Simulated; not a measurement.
# ZrTa2: from a guess to a relaxed structure, part 2 of 2

The task: take a trial cell of ZrTa2 to zero force and stress.

DFT PBE, scalar-relativistic, plane waves, PAW. Earlier steps stand in the parts before.

## (5) Full relaxation

The end of the coarse run is made exact in the group found at a tolerance of 0.06 Å and reduced to its primitive cell.

input.yaml

```yaml
crystal:
  lattice:
    - [0.0, 3.2416873033, 3.2416873033]
    - [3.2416873033, 0.0, 3.2416873033]
    - [3.2416873033, 3.2416873033, 0.0]
  atoms:
    - { symbol: Zr, position: [0.0, 0.0, 0.0] }
    - { symbol: Ta, position: [0.25, 0.25, 0.25] }
    - { symbol: Ta, position: [0.75, 0.75, 0.75] }
basis:
  ecutwfc: 420
kpoints:
  mp_grid: { grid: [12, 12, 12] }
hamiltonian:
  xc: pbe
scf:
  occupations: { method: gaussian, width: 0.1 }
output:
  forces: true
  stress: true
  eigenvalues: true
  write_density: true
  write_potential: true
  elf: true
  volumetric_format: npy
relax:
  adjacent_minimum: "off"
  f_tol: 0.01
  max_steps: 80
  cell: { stress_tol: 0.05 }
```

Run with:

```
dft run input.yaml --threads 1 --pin off --max-ram 2048MiB --backend cpu --events-out ev --progress --plain --runs-dir out
```

The log of the run, shortened:

```text
Warning: RAYON_NUM_THREADS=1 ignored (pool sized by the plan → 1); use --threads N
[...]
Pseudopotentials: kind: paw
Pseudopotential: Zr, paw, valence charge 12, recommended cutoff 420 eV (normal), Zr.paw
Pseudopotential: Ta, paw, valence charge 13, recommended cutoff 420 eV (normal), Ta.paw
Functional definition: PBE
[...]
Crystal: 3 atoms, lattice volume = 68.131 Å³
Basis set: ecut = 420 eV, 1363 PW (Γ), exchange–correlation on 64×64×64 points (8 copies of the dense FFT grid, shifted against one another)
Bands: 23, of which v1, the nominal top of the filled ones, is band 19 counted from 1 (18 counted from 0)
Symmetry: 48 space group operations
Space group: Fm-3m (ITA 225), of the structure as read, at distance tolerance 4.1e-5 Å
k-points: 72 of 1728
[...]
SCF iter   1: F=—  HF=-24044.671937 eV  |F-HF|=—  |Δ(HF+E_count)|=         —  Δρ=4.68e-3  dr2=7.49e-3  ethr=1.77e-3  ⟨swp⟩=4.2  Hψ=7128  notcnv=0
[...]
--- Stress (GPa, compression-positive) ---
       -0.002699      -0.000000       0.000000
       -0.000000      -0.002699      -0.000000
        0.000000      -0.000000      -0.002699
  P = ⅓ Tr σ = -0.0027 GPa (-0.027 kbar)
--- Band table (eV; the first three rows and the last of 72) ---
[... band rows left out ...]
[...]
--- Relaxed structure (3 steps of the walk, 2 accepted, 1 SCFs on fresh bases) ---
  F+E_penalty+E_count = -24044.67460240 eV   max|allowed force component| = 1.395e-16 eV/Å   (the final SCF, on the basis selected at the relaxed cell)
  cell:  # Å, volume = 67.9430 Å³
    - [1.0190744065791177e-34, 3.238706868865172, 3.238706868865172]
    - [3.238706868865172, 1.2738430082238973e-34, 3.238706868865172]
    - [3.238706868865172, 3.238706868865172, -2.8024546180925743e-34]
  atoms:
    - { symbol: Zr, position: [8.767298796611975e-36, -1.4852835608377933e-35, -1.9803780811170584e-35] }
    - { symbol: Ta, position: [0.24999999999999997, 0.24999999999999997, 0.24999999999999997] }
    - { symbol: Ta, position: [0.7499999999999999, 0.7499999999999999, 0.7499999999999999] }
```

Wall time 57 s (1 thread of Arm Neoverse N1, shared host); peak memory 0.48 GiB.

Relaxation path:

```csv
step,energy from step 1 (eV/cell),largest force component (eV/Å),pressure (GPa),volume (Å³)
1,0.0000,0.0000,-0.30,68.13
2,0.0002,0.0000,0.49,67.64
3,-0.0002,0.0000,0.00,67.94
4,-0.0002,0.0000,0.00,67.94
```

Step 1 is the start. Step 4 repeats the geometry before it on a plane-wave basis chosen anew for that cell, so its energy need not be comparable with the rows above. Step 2 was tried and not accepted.

Lengths and angles in the start's conventional setting:

|  | before | after | change |
| --- | --- | --- | --- |
| a (Å) | 6.483 | 6.477 | -0.1 % |
| b (Å) | 6.483 | 6.477 | -0.1 % |
| c (Å) | 6.483 | 6.477 | -0.1 % |
| volume (Å³/atom) | 22.71 | 22.65 | -0.3 % |
| shortest distance (Å) | 2.807 | 2.805 | -0.1 % |
| space group (0.01 Å) | Fm-3m | Fm-3m | same |

The run keeps the 48 symmetry operations of the start, so it could not have lowered the symmetry.

Axes a, b and c in the maps are those of this run's conventional cell (a, b, c = 6.477, 6.477, 6.477 Å).

Density in a lattice plane of the grid's cell (edges 6.48 and 6.48 Å, at 0.250 of the third edge), which holds Ta.

Ten even steps from '0' (0.13 e/Å³) to '9' (4.25 e/Å³):
```
000000000000000000000000
000001110000000001110000
000035753000000035753000
000279997200000279997200
000389798300000389798300
000279997200000279997200
000035753000000035753000
000001110000000001110000
000000000000000000000000
000000000000000000000000
000000000000000000000000
000001110000000001110000
000035753000000035753000
000279997200000279997200
000389798300000389798300
000279997200000279997200
000035753000000035753000
000001110000000001110000
000000000000000000000000
000000000000000000000000
```
Columns run along the first of these edges and rows up along the second, over one cell in 24 and 20 even steps from the bottom left corner. Atoms in the plane (fractional): Ta at (0.25, 0.25), Ta at (0.75, 0.75), Ta at (0.25, 0.75), Ta at (0.75, 0.25).

ELF in the same plane.

Ten even steps from ' ' (0.00) to '@' (0.70):
```
====++++==========++++======++++==========++++==
++++==----======----==++++++==----======----==++
**++----##@@@@@@##----++**++----##@@@@@@##----++
**++--**@@%%++%%@@**--++**++--**@@%%++%%@@**--++
**==--%%@@==  ==@@%%--==**==--%%@@==  ==@@%%--==
**++--**@@%%++%%@@**--++**++--**@@%%++%%@@**--++
**++----##@@@@@@##----++**++----##@@@@@@##----++
++++==----======----==++++++==----======----==++
====++++==========++++======++++==========++++==
--==++**##******##**++==--==++**##******##**++==
====++++==========++++======++++==========++++==
++++==----======----==++++++==----======----==++
**++----##@@@@@@##----++**++----##@@@@@@##----++
**++--**@@%%++%%@@**--++**++--**@@%%++%%@@**--++
**==--%%@@==  ==@@%%--==**==--%%@@==  ==@@%%--==
**++--**@@%%++%%@@**--++**++--**@@%%++%%@@**--++
**++----##@@@@@@##----++**++----##@@@@@@##----++
++++==----======----==++++++==----======----==++
====++++==========++++======++++==========++++==
--==++**##******##**++==--==++**##******##**++==
```
Columns run along the first of these edges and rows up along the second, over one cell in 24 and 20 even steps from the bottom left corner. Atoms in the plane (fractional): Ta at (0.25, 0.25), Ta at (0.75, 0.75), Ta at (0.25, 0.75), Ta at (0.75, 0.25).

Both are smooth fields of the valence electrons: close to the nuclei they are not physical.


## (6) Changing settings: hubbard.sites [{species: Ta, l: d, u_eff: 3.0}], hubbard.double_counting fll

input.yaml

```yaml
crystal:
  lattice:
    - [0.0, 3.2387068689, 3.2387068689]
    - [3.2387068689, 0.0, 3.2387068689]
    - [3.2387068689, 3.2387068689, 0.0]
  atoms:
    - { symbol: Zr, position: [0.0, 0.0, 0.0] }
    - { symbol: Ta, position: [0.25, 0.25, 0.25] }
    - { symbol: Ta, position: [0.75, 0.75, 0.75] }
basis:
  ecutwfc: 420
kpoints:
  mp_grid: { grid: [12, 12, 12] }
hamiltonian:
  xc: pbe
  hubbard: { sites: [{ species: Ta, l: d, u_eff: 3.0 }], double_counting: fll }
scf:
  occupations: { method: gaussian, width: 0.1 }
output:
  forces: true
  eigenvalues: true
  stress: true
```

Run with:

```
dft run input.yaml --threads 1 --pin off --max-ram 2048MiB --backend cpu --events-out ev --progress --plain --runs-dir out
```

The log of the run, shortened:

```text
Warning: RAYON_NUM_THREADS=1 ignored (pool sized by the plan → 1); use --threads N
Zr: projections on atomic orbitals take those of the free atom [Ar 3d10] 4s2 4p6 4d2 5s2, of charge +0.00 (hamiltonian.pseudopotentials.projection_atoms); the dataset's partial waves leave at most 4.4e-6 of an orbital's norm unspanned inside its sphere
Ta: projections on atomic orbitals take those of the free atom [Kr 4d10 4f14] 5s2 5p6 5d3 6s2, of charge +0.00 (hamiltonian.pseudopotentials.projection_atoms); the dataset's partial waves leave at most 6.0e-5 of an orbital's norm unspanned inside its sphere
[...]
Pseudopotentials: kind: paw
Pseudopotential: Zr, paw, valence charge 12, recommended cutoff 420 eV (normal), Zr.paw
Pseudopotential: Ta, paw, valence charge 13, recommended cutoff 420 eV (normal), Ta.paw
Functional definition: PBE
[...]
Crystal: 3 atoms, lattice volume = 67.943 Å³
[...]
k-points: 72 of 1728
[...]
SCF iter   1: F=—  HF=-24039.812945 eV  |F-HF|=—  |Δ(HF+E_count)|=         —  Δρ=9.15e-2  dr2=1.40e1  ethr=3.10e-3  ⟨swp⟩=4.2  Hψ=7114  notcnv=0
[...]
SCF iter   9: F=-24037.592370 eV  HF=-24037.592370 eV  |F-HF|=5.23e-9  |Δ(HF+E_count)|=   1.51e-7  Δρ=4.26e-6  dr2=1.28e-8  ethr=2.63e-10  ⟨swp⟩=6.1  Hψ=7450  notcnv=0
[...]
SCF converged after 9 iterations
Free energy (F): -24037.592370 eV
[...]
E sigma→0 (E₀):  -24037.583560 eV
Entropy (-TS):   -0.017619 eV (-5.873 meV/atom)
Fermi energy:    14.336268 eV
[...]
--- Forces (eV/Å), atoms counted from 1 ---
  atom   1  Zr    -0.00000000     0.00000000    -0.00000000
  atom   2  Ta     0.00000000    -0.00000000     0.00000000
  atom   3  Ta     0.00000000     0.00000000    -0.00000000
[...]
--- Stress (GPa, compression-positive) ---
        1.241189       0.000000       0.000000
        0.000000       1.241189      -0.000000
        0.000000      -0.000000       1.241189
  P = ⅓ Tr σ = 1.2412 GPa (12.412 kbar)
--- Band table (eV; the first three rows and the last of 72) ---
[... band rows left out ...]
[...]
Occupation matrices written to <dir>
```

Wall time 19 s (1 thread of Arm Neoverse N1, shared host); peak memory 0.54 GiB.

| run | ending | energy change | pressure (GPa) | gap (eV) | force (eV/Å) | cycles | time |
| --- | --- | --- | --- | --- | --- | --- | --- |
| step 5 | converged | 0 | 0.0 | 0.00 | 0.00 | - | 57 s |
| variant | converged | +2.36 eV/atom (U changed: no physical gain or loss) | 1.2 | 0.00 | 0.00 | 9 | 19 s |

Changing the Hubbard U moves the energy by +2.36 eV/atom, and the pressure goes from 0.0 to 1.2 GPa. The U term adds an energy of its own, so the shift says nothing about which run is better.

## (7) Results

What follows sums up all 2 parts. Changes of volume or cell count from the first structure of part 1.

| quantity | value |
| --- | --- |
| symmetry at the end (tolerance 0.05 Å) | space group Fm-3m (No. 225) |
| conventional cell | a = 6.477 Å, b = 6.477 Å, c = 6.477 Å, α = 90.00°, β = 90.00°, γ = 90.00° |
| volume | 22.65 Å³/atom |
| energy over the elements | +1.22 eV/atom |
| gap on the mesh | none (metal) |

The space group Fm-3m (No. 225) is kept, and the volume per atom grows by 13.1 % from the first guess. With a positive formation energy it can't be a ground state. No finished test with a distortion of lower symmetry is shown, so the end may be a saddle point. The runs treat Ta without spin-orbit coupling. Other magnetic orders were not searched.
